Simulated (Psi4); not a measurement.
# GaH2ClO (SMILES [OH][GaH][Cl]): TPSS/def2-SVPD

What is the vertical singlet–triplet gap of GaH2ClO at TPSS/def2-SVPD? 

The results are computed with Psi4 1.11.

5 further runs of the same task are left out: 4 that didn't finish, 1 set aside as unsound or not needed. Runs told in other sessions of the task aren't counted.

**1. The molecule**

The species is GaH2ClO (5 atoms), meant as a singlet with charge 0. As SMILES, `[OH][GaH][Cl]`. The shape is that of a PBE0-D4/def2-TZVP optimisation. This is one conformer, not always the lowest.

Bond lengths: O1–Ga2 1.772 Å, Ga2–Cl3 2.145 Å, O1–H4 0.960 Å, Ga2–H5 1.541 Å. Angles: O1–Ga2–Cl3 115.0°, O1–Ga2–H5 122.5°, Cl3–Ga2–H5 122.5°, Ga2–O1–H4 113.5°.

**2. The energy at TPSS/def2-SVPD**

clgah2o.py reads:

```python
import psi4

psi4.set_memory(2200000000)
psi4.set_num_threads(1)
psi4.set_output_file('clgah2o.out', False)

geom = psi4.geometry("""
0 1
O
Ga 1 1.772163
Cl 2 2.144934 1 115.03345
H 1 0.960472 2 113.49163 3 0.02628
H 2 1.541363 1 122.45633 4 -179.97593
units angstrom
symmetry c1
""")

psi4.set_options({
    'basis': 'def2-SVPD',
    'puream': True,
    'e_convergence': 1e-09,
    'd_convergence': 1e-08,
    'scf_type': 'pk',
    'dft_radial_points': 99,
    'dft_spherical_points': 590,
})

E, wfn = psi4.energy("tpss", return_wfn=True)
psi4.oeprop(wfn, "DIPOLE", "WIBERG_LOWDIN_INDICES", "QUADRUPOLE", title="TPSS")
print(f'tpss energy: {E:.10f} Eh')
```

Launch:

```bash
$ python clgah2o.py
```

clgah2o.out:

```text
[...]
  Running in c1 symmetry.
[...]
  Nuclear repulsion =  255.054746025313733
[...]
  Multiplicity = 1
[...]
  Nalpha       = 29
  Nbeta        = 29
[...]
    Number of basis functions: 104
[...]
   @RKS iter   1: -2459.08358139129359   -1.14114e+00   2.62004e-02 ADIIS/DIIS
[...]
   @RKS iter  13: -2461.15126420731212   -1.90994e-11   9.84240e-09 DIIS
[...]
    Orbital Energies [Eh]
    ---------------------
    Doubly Occupied:
       1A   -371.578016     2A   -100.976046     3A    -45.484131
       4A    -40.267194     5A    -40.263462     6A    -40.262019
       7A    -18.914183     8A     -9.247344     9A     -7.031233
      10A     -7.025915    11A     -7.024925    12A     -5.365817
      13A     -3.673546    14A     -3.665743    15A     -3.661568
      16A     -0.924594    17A     -0.793629    18A     -0.775077
      19A     -0.772598    20A     -0.771776    21A     -0.765975
      22A     -0.734386    23A     -0.473364    24A     -0.400399
      25A     -0.338569    26A     -0.312975    27A     -0.309023
      28A     -0.287296    29A     -0.285940
[...]
  @RKS Final Energy: -2461.15126420731212
   => Energetics <=
    Nuclear Repulsion Energy =            255.0547460253137331
    One-Electron Energy =               -3931.1826317658105836
    Two-Electron Energy =                1327.6254740469294120
    DFT Exchange-Correlation Energy =    -112.6488525137447994
    Empirical Dispersion Energy =           0.0000000000000000
    VV10 Nonlocal Energy =                  0.0000000000000000
    Total Energy =                      -2461.1512642073121242
[...]
 Multipole Moments:
 ------------------------------------------------------------------------------------
     Multipole            Electronic (a.u.)      Nuclear  (a.u.)        Total (a.u.)
 ------------------------------------------------------------------------------------
 L = 1.  Multiply by 2.5417464519 to convert [e a0] to [Debye]
 Dipole X            :          0.0001220           -0.0003481           -0.0002261
 Dipole Y            :          1.1321091           -0.9184804            0.2136287
 Dipole Z            :          1.9458067           -1.9901509           -0.0443441
 Magnitude           :                                                    0.2181826
 L = 2.  Multiply by 1.3450342976 to convert [e a0^2] to [Debye ang]
 Quadrupole XX       :        -25.0424884            0.0000006          -25.0424878
 Quadrupole XY       :         -0.0004535            0.0007988            0.0003453
[...]
```

On the terminal:

```text
tpss energy: -2461.1512642073 Eh
```

It took 43 s on 1 thread of AMD EPYC 7R43 (Zen 3), shared host; peak memory 1 GiB.

**3. The triplet: energy and forces at UTPSS/def2-SVPD**

input.json reads:

```json
{
  "schema_name": "qcschema_input",
  "schema_version": 1,
  "molecule": {
    "schema_name": "qcschema_molecule",
    "schema_version": 2,
    "symbols": ["O", "Ga", "Cl", "H", "H"],
    "geometry": [-2.17772039, 0.97509868, -0.93900491, 0.88817128, 0.39325201, 0.27627796, 1.75272098, -3.50846552, 0.9535558, -3.160189, -0.53252482, -1.17597657, 2.79150343, 2.53336684, 0.80672408],
    "molecular_charge": 0,
    "molecular_multiplicity": 3,
    "fix_symmetry": "c1",
    "fix_com": true,
    "fix_orientation": true
  },
  "driver": "gradient",
  "model": {
    "method": "tpss",
    "basis": "def2-SVPD"
  },
  "keywords": {
    "reference": "uks",
    "puream": true,
    "e_convergence": 1e-09,
    "d_convergence": 1e-08,
    "scf_type": "pk",
    "dft_radial_points": 99,
    "dft_spherical_points": 590,
    "maxiter": 100,
    "scf_properties": ["MULLIKEN_CHARGES", "QUADRUPOLE", "LOWDIN_CHARGES"]
  }
}
```

Launch:

```bash
$ psi4 --qcschema input.json -n 1 --memory 2200MB
```

stdout:

```text
[...]
  Running in c1 symmetry.
[...]
  Nuclear repulsion =  255.054728156434294
[...]
  Multiplicity = 3
[...]
  Nalpha       = 30
  Nbeta        = 28
[...]
    Number of basis functions: 104
[...]
   @UKS iter   1: -2458.46655231747536   -5.24112e-01   2.71301e-02 ADIIS/DIIS
[...]
   @UKS iter  37: -2460.93642164591938   -1.59162e-11   5.64729e-09 DIIS
[...]
   @S^2 Observed:                2.003850928E+00
[...]
  @UKS Final Energy: -2460.93642164591938
   => Energetics <=
    Nuclear Repulsion Energy =            255.0547281564342939
    One-Electron Energy =               -3930.3329983632702351
    Two-Electron Energy =                1326.9042744933599351
    DFT Exchange-Correlation Energy =    -112.5624259324429488
    Empirical Dispersion Energy =           0.0000000000000000
    VV10 Nonlocal Energy =                  0.0000000000000000
    Total Energy =                      -2460.9364216459193813
  UHF NO Occupations:
  HONO-2 :   28  A 1.9992735
  HONO-1 :   29  A 1.0000000
[...]
 Multipole Moments:
 ------------------------------------------------------------------------------------
     Multipole            Electronic (a.u.)      Nuclear  (a.u.)        Total (a.u.)
 ------------------------------------------------------------------------------------
 L = 1.  Multiply by 2.5417464519 to convert [e a0] to [Debye]
 Dipole X            :        -40.0514414           39.5391176           -0.5123238
 Dipole Y            :         37.1903810          -37.6514701           -0.4610891
 Dipole Z            :        -17.1140070           16.8937736           -0.2202334
 Magnitude           :                                                    0.7235894
 L = 2.  Multiply by 1.3450342976 to convert [e a0^2] to [Debye ang]
 Quadrupole XX       :       -157.5480269          132.3978338          -25.1501931
 Quadrupole XY       :        103.7666088         -101.9447667            1.8218422
[...]
  Mulliken Charges: (a.u.)
   Center  Symbol    Alpha    Beta     Spin     Total
       1     O     4.40084  3.97565  0.42518 -0.37649
       2    GA    15.78448 14.77569  1.00879  0.43982
       3    CL     8.89912  8.47256  0.42657 -0.37168
       4     H     0.37581  0.39725 -0.02144  0.22694
       5     H     0.53975  0.37885  0.16090  0.08141
   Total alpha = 30.00000, Total beta = 28.00000, Total charge =  0.00000
  Lowdin Charges: (a.u.)
   Center  Symbol    Alpha    Beta     Spin     Total
       1     O     4.35928  3.83620  0.52308 -0.19548
[...]
  -Total Gradient:
     Atom            X                  Y                   Z
    ------   -----------------  -----------------  -----------------
       1        0.041128852719    -0.020655349894     0.022833571682
       2       -0.043767941576    -0.015072749756    -0.015766202823
       3       -0.005642029978     0.026397989056    -0.003422483889
       4        0.012294083723     0.013074381491    -0.001025037585
       5       -0.003993946328    -0.003784704013    -0.002611280269
[...]
```

The result, in JSON:

```text
{
 "driver": "gradient",
 "model": {
  "method": "tpss",
  "basis": "def2-SVPD"
 },
 "success": true,
 "return_result": [0.04112885271872055, -0.02065534989388451, 0.02283357168234274, -0.04376794157565845, -0.015072749755899548, -0.015766202822510848, -0.005642029977772425, 0.02639798905604554, -0.0034224838893841467, 0.012294083723356025, 0.013074381490547682, -0.0010250375847028342, -0.003993946328233189, -0.003784704012996548, -0.0026112802687541514],
 "properties": {
  "calcinfo_nbasis": 104,
  "calcinfo_nmo": 104,
  "calcinfo_nalpha": 30,
  "calcinfo_nbeta": 28,
  "calcinfo_natom": 5,
  "nuclear_repulsion_energy": 255.0547281564343,
  "return_energy": -2460.9364216459194,
  "return_gradient": [0.04112885271872055, -0.02065534989388451, 0.02283357168234274, -0.04376794157565845, -0.015072749755899548, -0.015766202822510848, -0.005642029977772425, 0.02639798905604554, -0.0034224838893841467, 0.012294083723356025, 0.013074381490547682, -0.0010250375847028342, -0.003993946328233189, -0.003784704012996548, -0.0026112802687541514],
  "scf_one_electron_energy": -3930.3329983632702,
  "scf_two_electron_energy": 1326.90427449336,
  "scf_xc_energy": -112.56242593244295,
  "scf_dipole_moment": [-0.5123237938033114, -0.4610891195842015, -0.22023344573162618],
  "scf_total_energy": -2460.9364216459194,
  "scf_total_gradient": [0.04112885271872055, -0.02065534989388451, 0.02283357168234274, -0.04376794157565845, -0.015072749755899548, -0.015766202822510848, -0.005642029977772425, 0.02639798905604554, -0.0034224838893841467, 0.012294083723356025, 0.013074381490547682, -0.0010250375847028342, -0.003993946328233189, -0.003784704012996548, -0.0026112802687541514],
  "scf_iterations": 37
 }
}
```

Run time: 3.2 min. Hardware: 1 thread of AMD EPYC 7R43 (Zen 3), shared host; peak memory 1 GiB.

**4. Results**

Level: TPSS/def2-SVPD.

```
                                        quantity           value
                           singlet: total energy  -2461.15126 Eh
                          singlet: dipole moment          0.55 D
                            singlet: HOMO energy        -7.78 eV
                            singlet: LUMO energy        -1.88 eV
                          singlet: HOMO–LUMO gap         5.90 eV
                           triplet: total energy  -2460.93642 Eh
                          triplet: dipole moment          1.84 D
     triplet: HOMO energy (highest over α and β)        -2.50 eV
                                   triplet: ⟨S²⟩           2.004
               triplet: largest force on an atom      2.642 eV/Å
vertical energy of the triplet above the singlet        5.846 eV
```

What this shows: At this shape the triplet lies 5.85 eV (135 kcal/mol) above the singlet. Mulliken charges (triplet) run from -0.38 on O1 to +0.44 on Ga2; in a basis this large or diffuse they mean little.
